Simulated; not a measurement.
# Li: further runs on a relaxed guess, part 3 of 3

This session takes a relaxed cell of Li and sets out to see whether it has a gap, which orbitals make up the states near it and how charge is shared, tighten the relaxation, test it by its phonons and repeat the electronic structure at other levels of theory.

DFT PBE, scalar-relativistic, plane waves, PAW. The steps go on from the part before.

### 5 The same geometry with r2SCAN

The input, input.yaml:

```yaml
crystal:
  lattice:
    - [-1.5370290888, 1.5370290888, 2.1400030556]
    - [1.5370290888, -1.5370290888, 2.1400030556]
    - [1.5370290888, 1.5370290888, -2.1400030556]
  atoms:
    - { symbol: Li, position: [0.0, 0.0, 0.0] }
basis:
  ecutwfc: 500
kpoints:
  mp_grid: { grid: [24, 24, 24] }
  band_path:
    path:
      - [[0.0, 0.0, 0.0], [0.0, 0.0, 0.5], [0.25, 0.25, 0.25], [0.0, 0.5, 0.0], [0.0, 0.0, 0.0], [0.5, 0.5, -0.5], [0.37896605, 0.62103395, -0.37896605]]
      - [[-0.37896605, 0.37896605, 0.37896605], [0.0, 0.0, 0.0]]
      - [[0.0, 0.0, 0.5], [-0.2579321, 0.2579321, 0.5]]
      - [[0.5, 0.5, -0.2579321], [0.5, 0.5, -0.5]]
    npoints: 14
hamiltonian:
  xc: r2scan
scf:
  occupations: { method: gaussian, width: 0.1 }
  n_extra_bands: 6
output:
  forces: true
  stress: true
  eigenvalues: true
  populations: true
  dos: { projected: true, de: 0.02, nscf_kmesh: { grid: [29, 29, 29] } }
  bader: true
  write_density: true
  write_potential: true
  elf: true
  volumetric_format: npy
```

On the command line:

```
$ dft run input.yaml --threads 1 --pin off --max-ram 2560MiB --backend cpu --events-out ev --progress --plain --runs-dir out
```

The log of the run:

```text
Warning: RAYON_NUM_THREADS=1 ignored (pool sized by the plan → 1); use --threads N
scf.n_extra_bands = 6 over 2 filled bands (N_el = 3.0): the run solves 8 bands
Engine: dft, aarch64-unknown-linux-gnu
Pseudopotentials: kind: paw
Pseudopotential: Li, paw, valence charge 3, recommended cutoff 500 eV (meta_gga), Li.paw
Functional definition: r2SCAN
  parameter k0 = 0.174
  parameter k1 = 0.065
  parameter a1 = 4.9479
  exchange = r2scan_x(k0 = k0, k1 = k1, a1 = a1)
  correlation = r2scan_c
Crystal: 1 atoms, lattice volume = 20.223 Å³
Basis set: ecut = 500 eV, 531 PW (Γ), exchange–correlation on 96×96×96 points (64 copies of the dense FFT grid, shifted against one another)
Bands: 8, of which v1, the nominal top of the filled ones, is band 2 counted from 1 (1 counted from 0)
Symmetry: 16 space group operations
Space group: I4/mmm (ITA 139), of the structure as read, at distance tolerance 2.7e-5 Å
k-points: 1063 of 13824
Non-local potential: Li, projectors of the file, l = 0: 3, l = 1: 2, l = 2: 1
PAW form: soft (Blöchl's): semilocal exchange-correlation on the pseudo side does not see the compensation charge
PAW one-centre angular grid: Li, 302 points (default); XC on 327 of its mesh's 2665 points in the sphere
Initial density: superposition of atomic densities (neutral atoms: chi_scale 0, normalization atom), corrected by the library's trained network
Initial wavefunctions: pseudopotential atomic-orbital guess
Functional: x = r2scan, c = r2scan; τ floored in thin density (d = 2e-4 eV/Å³)
SCF iter   1: F=—  HF=-205.135021 eV  |F-HF|=—  |Δ(HF+E_count)|=         —  Δρ=2.27e-3  dr2=2.87e-4  dr2_τ=3.65e-4  ethr=1.77e-3  ⟨swp⟩=4.8  Hψ=61982  notcnv=0  defer=464
preconditioner: auto → none  [metal: Δε(μ)=0.006 eV  Ē_g=14.905 eV  σ=0.100 eV  W_gap=0.03  n_scr=0 (ndim 8)  ℏωp=8.3 eV  f_vac=0.000  D(μ)=0.51/eV (n_scr^D=0)]
SCF iter   2: F=—  HF=-205.134684 eV  |F-HF|=—  |Δ(HF+E_count)|=   3.36e-4  Δρ=1.08e-3  dr2=7.18e-5  dr2_τ=6.06e-6  ethr=9.57e-6  ⟨swp⟩=2.0  Hψ=23678  notcnv=0  defer=1834
SCF iter   3: F=—  HF=-205.134687 eV  |F-HF|=—  |Δ(HF+E_count)|=   2.72e-6  Δρ=4.51e-5  dr2=2.69e-7  dr2_τ=1.36e-7  ethr=2.39e-6  ⟨swp⟩=2.0  Hψ=8297  notcnv=0  defer=1834
iter 4 did not close the SCF: its close was put off for the readings that it lacked (scf_convergence_deferred on its scf_iter line)
SCF iter   4: F=-205.134689 eV  HF=-205.134689 eV  |F-HF|=7.92e-9  |Δ(HF+E_count)|=   2.24e-6  Δρ=1.45e-5  dr2=1.09e-8  dr2_τ=1.97e-9  ethr=8.97e-9  ⟨swp⟩=2.0  Hψ=8322  notcnv=0  defer=1834
iter 5 did not close the SCF: its close was put off for the readings that it lacked (scf_convergence_deferred on its scf_iter line)
SCF iter   5: F=-205.134689 eV  HF=-205.134689 eV  |F-HF|=2.82e-10  |Δ(HF+E_count)|=   5.15e-9  Δρ=1.49e-6  dr2=1.03e-10  dr2_τ=4.01e-11  ethr=3.64e-10  ⟨swp⟩=2.1  Hψ=8325  notcnv=0  defer=1834
SCF iter   6: F=-205.134689 eV  HF=-205.134689 eV  |F-HF|=7.96e-13  |Δ(HF+E_count)|=  3.07e-10  Δρ=7.75e-8  dr2=3.29e-13  dr2_τ=2.18e-14  ethr=3.45e-12  ⟨swp⟩=6.6  Hψ=40087  notcnv=0
SCF 1 converged in 6 iterations: F = -205.134689 eV  dr2 = 3.29e-13
NSCF: frozen V_eff on 130 k-points
NSCF: frozen V_eff on 1800 k-points
SCF converged after 6 iterations
Free energy (F): -205.134689 eV
Harris-Foulkes:  -205.134689 eV  (|F-HF|=7.96e-13)
Internal energy: -205.132161 eV  (E = F + TS)
E sigma→0 (E₀):  -205.133425 eV
Entropy (-TS):   -0.002528 eV (-2.528 meV/atom)
Fermi energy:    1.083689 eV
--- Per-component energies (eV) ---
  E_band       = -94.434130
  E_kinetic    = 21.254206
  E_local      = -132.196925  (includes V_loc(G=0)·N_el)
  E_nonlocal   = -33.311138
  E_hartree    = 39.284005
  E_xc         = -9.647177
  E_vxc        = -13.741833  (∫ρ·V_xc dr)
  E_paw        = -21.820380  (= ΣΔE_a)
  E_vpaw       = -15.833906  (= ΣTr[D̂ρ^β])
  E_aug_tail   = -0.000099  (compensation charges beyond the density's cutoff)
  E_vtau       = 0.827549  (kinetic-family band-sum trace: ∫τ·v_τ [+ j·A + Jᵃ·Aᵃ] dr)
  E_ewald      = -68.694652
  E_smearing   = -0.002528  (= −TS)
  E_closure    = 0.000000  (closes the sum)
  Σ components = -205.134689   (vs F -205.134689, Δ=0.00e0)
--- Forces (eV/Å), atoms counted from 1 ---
  atom   1  Li    -0.00000000    -0.00000000     0.00000000
  max |Σ_I F_I| component: 8.47e-33 eV/Å
--- Stress (GPa, compression-positive) ---
        0.502708       0.000000       0.000000
        0.000000       0.502708       0.000000
       -0.000000      -0.000000       0.504210
  P = ⅓ Tr σ = 0.5032 GPa (5.032 kbar)
--- Band table (eV; the first three rows and the last of 1063) ---
  k-point 0: bands = ["-47.0107", "-2.8543", "16.9821", "17.0067", "17.0067", "20.5079", "20.5079", "20.5700"]
  k-point 1: bands = ["-47.0103", "-2.8090", "16.5859", "16.6207", "17.0054", "19.5716", "20.9952", "21.0392"]
  k-point 2: bands = ["-47.0090", "-2.6729", "15.7527", "15.8013", "16.9992", "18.3659", "22.0968", "22.1011"]
  k-point 1062: bands = ["-46.9845", "2.9339", "6.2292", "10.2285", "10.2285", "12.2012", "17.8091", "33.1335"]
--- Löwdin populations: 1 site ---
  site symbol       q [e]
     0     Li      2.9083
  spilling = 0.030574 (of n_electrons = 3.000000)
--- Bader charges: 1 site ---
  site symbol  charge [e]  shift [e] shared [e]
     0     Li      0.8268     0.0001     0.0000
  maxima off the nuclei: 19, with 0.8268 electrons
  on the straight line to a nucleus their density falls by 5.8e-2 to 6.5e-2 of itself; PAW files or a low cutoff
  can make one that falls by little (a run on other files and one at a higher cutoff tell): if they did, read the shared
  charge, to which what the maxima have on the atom's side is counted
  estimated error of the sums over rays = 1.4e-3 e
```

Run time: 2.4 min. Hardware: 1 thread of Arm Neoverse V1, shared host; peak memory 0.55 GiB.

Per atom:

```tsv
atom	Löwdin electrons
Li1	2.91
```

bands.tsv at the labelled points (eV, zero at the Fermi level; the bands nearest the Fermi level):

```tsv
point	band 2	band 3	band 4
Γ	-3.94	15.90	15.92
X	1.63	4.93	9.35
P	3.79	3.79	4.66
N	0.00	3.11	13.86
Γ	-3.94	15.90	15.92
M	1.85	5.15	9.14
S	2.84	3.42	6.96
S0	2.84	3.42	6.96
Γ	-3.94	15.90	15.92
X	1.63	4.93	9.35
R	3.82	3.86	4.75
G	3.82	3.86	4.75
M	1.85	5.15	9.14
```

Counts of states by energy window (eV from the Fermi level), total and by projection:

| from | to | total | Li 2s |
| --- | --- | --- | --- |
| -8 | -7 | 0.00 | 0.00 |
| -7 | -6 | 0.00 | 0.00 |
| -6 | -5 | 0.00 | 0.00 |
| -5 | -4 | 0.00 | 0.00 |
| -4 | -3 | 0.11 | 0.10 |
| -3 | -2 | 0.22 | 0.21 |
| -2 | -1 | 0.29 | 0.28 |
| -1 | 0 | 0.38 | 0.30 |
| 0 | 1 | 0.44 | 0.22 |
| 1 | 2 | 0.36 | 0.10 |
| 2 | 3 | 0.19 | 0.02 |
| 3 | 4 | 0.45 | 0.19 |
| 4 | 5 | 0.44 | 0.07 |
| 5 | 6 | 0.38 | 0.04 |

A further 2 or so states lie below the table's range.

Axes a, b and c in the maps are those of this run's conventional cell (a, b, c = 3.074, 3.074, 4.280 Å).

Density in a lattice plane of the grid's cell (edges 3.07 and 4.28 Å, at 0.000 of the third edge), which holds Li.

Values in e/Å³, 12 rows by 8 columns:
```
3.40 0.83 0.06 0.05 0.05 0.05 0.06 0.83
0.18 0.07 0.05 0.05 0.06 0.05 0.05 0.07
0.05 0.05 0.05 0.05 0.06 0.05 0.05 0.05
0.05 0.05 0.05 0.06 0.06 0.06 0.05 0.05
0.06 0.05 0.05 0.05 0.05 0.05 0.05 0.05
0.05 0.05 0.05 0.05 0.05 0.05 0.05 0.05
0.06 0.05 0.05 0.05 0.05 0.05 0.05 0.05
0.05 0.05 0.05 0.06 0.06 0.06 0.05 0.05
0.05 0.05 0.05 0.05 0.06 0.05 0.05 0.05
0.18 0.07 0.05 0.05 0.06 0.05 0.05 0.07
3.40 0.83 0.06 0.05 0.05 0.05 0.06 0.83
9.50 2.74 0.07 0.05 0.05 0.05 0.07 2.74
```
Columns run along the first of these edges and rows up along the second, over one cell in 8 and 12 even steps from the bottom left corner. Atoms in the plane (fractional): Li at (0.00, 0.00).

ELF in the same plane.

Ten even steps from ' ' (0.02) to '@' (1.00):
```
@@@@%%--    ..--++++++--..    --%%@@
##**==..    ..==++++++==..    ..==##
....      ..--++++**++++--..      ..
        ..--==++******++==--..      
....::--==++++**********++++==--::..
======++++++**************++++++====
************************************
****************++++++**************
**************++++++++++************
####**********++++++++++**********##
**************++++++++++************
****************++++++**************
************************************
======++++++**************++++++====
....::--==++++**********++++==--::..
        ..--==++******++==--..      
....      ..--++++**++++--..      ..
####==..    ..==++++++==..    ..==**
@@@@%%--    ..--++++++--..    --%%@@
@@@@@@++..    --==++==--    ..++@@@@
```
Columns run along the first of these edges and rows up along the second, over one cell in 18 and 20 even steps from the bottom left corner. Atoms in the plane (fractional): Li at (0.00, 0.00).

Both are smooth fields of the valence electrons: close to the nuclei they are not physical.

The highest ELF values outside the cores: 0.71 between the atoms, 2.1 Å from Li.

### 6 A further run, with the input changed

The input, input.yaml:

```yaml
crystal:
  lattice:
    - [-1.5370290888, 1.5370290888, 2.1400030556]
    - [1.5370290888, -1.5370290888, 2.1400030556]
    - [1.5370290888, 1.5370290888, -2.1400030556]
  atoms:
    - { symbol: Li, position: [0.0, 0.0, 0.0] }
basis:
  ecutwfc: 500
kpoints:
  mp_grid: { grid: [24, 24, 24] }
  KSPACING: 0.3
hamiltonian:
  xc: r2scan
scf:
  occupations: { method: gaussian, width: 0.1 }
  max_iter: 80
output:
  forces: true
  eigenvalues: true
  stress: true
```

On the command line:

```
$ dft run input.yaml --threads 1 --pin off --max-ram 2560MiB --backend cpu --events-out ev --progress --plain --runs-dir out
```

The log of the run:

```text
Error: YAML parse error: error: line 12 column 3: unknown field `KSPACING`, expected one of mp_grid, list, band_path, initial_grid, further_shifts
  --> <input>:12:3
   |
10 | kpoints:
11 |   mp_grid: { grid: [24, 24, 24] }
12 |   KSPACING: 0.3
   |   ^ unknown field `KSPACING`, expected one of mp_grid, list, band_path, initial_grid, further_shifts
13 | hamiltonian:
14 |   xc: r2scan
   |
```

Wall time 0.03 s (1 thread of Arm Neoverse V1, shared host); peak memory 0.021 GiB.

### 7 Why it ended so

The program refused the input before any cycle. The line that matters: «line 12 column 3: unknown field `KSPACING`, expected one of mp_grid, list, band_path, initial_grid, further_shifts»

The suspect setting: kpoints.KSPACING is 0.3. A setting was typed under another program's name, or in the wrong section.

What to do: delete kpoints.KSPACING.

### 8 The levels side by side

```tsv
level	gap (eV)	pressure (GPa)	CPU time	against the first
PBE	0.00	0.0	47 s	× 1
r2SCAN	0.00	0.5	2.4 min	× 3
```

All at the geometry relaxed with the first.

### 9 What came out

What follows sums up all 3 parts.

| quantity | value |
| --- | --- |
| gap | none (metal) |
| states at the Fermi level | 0.53 per eV per cell |
| highest frequency on the q mesh | 342 cm⁻¹ |
| gap (r2SCAN) | none (metal) |
| states at the Fermi level (r2SCAN) | 0.48 per eV per cell |

What this shows: It comes out metallic. No mode on the 4×4×4 mesh is imaginary. Between the mesh points the interpolation dips to 11i cm⁻¹, which a finer mesh would have to confirm. The q mesh is coarse, so values between its points are rough. All levels find a metal. At this fixed cell r2SCAN gives 0.5 GPa, so it would relax to a larger volume. r2SCAN cost 3 times the CPU time of PBE on a shared host. In a metal such response values depend on mesh and smearing, which were not converged here.
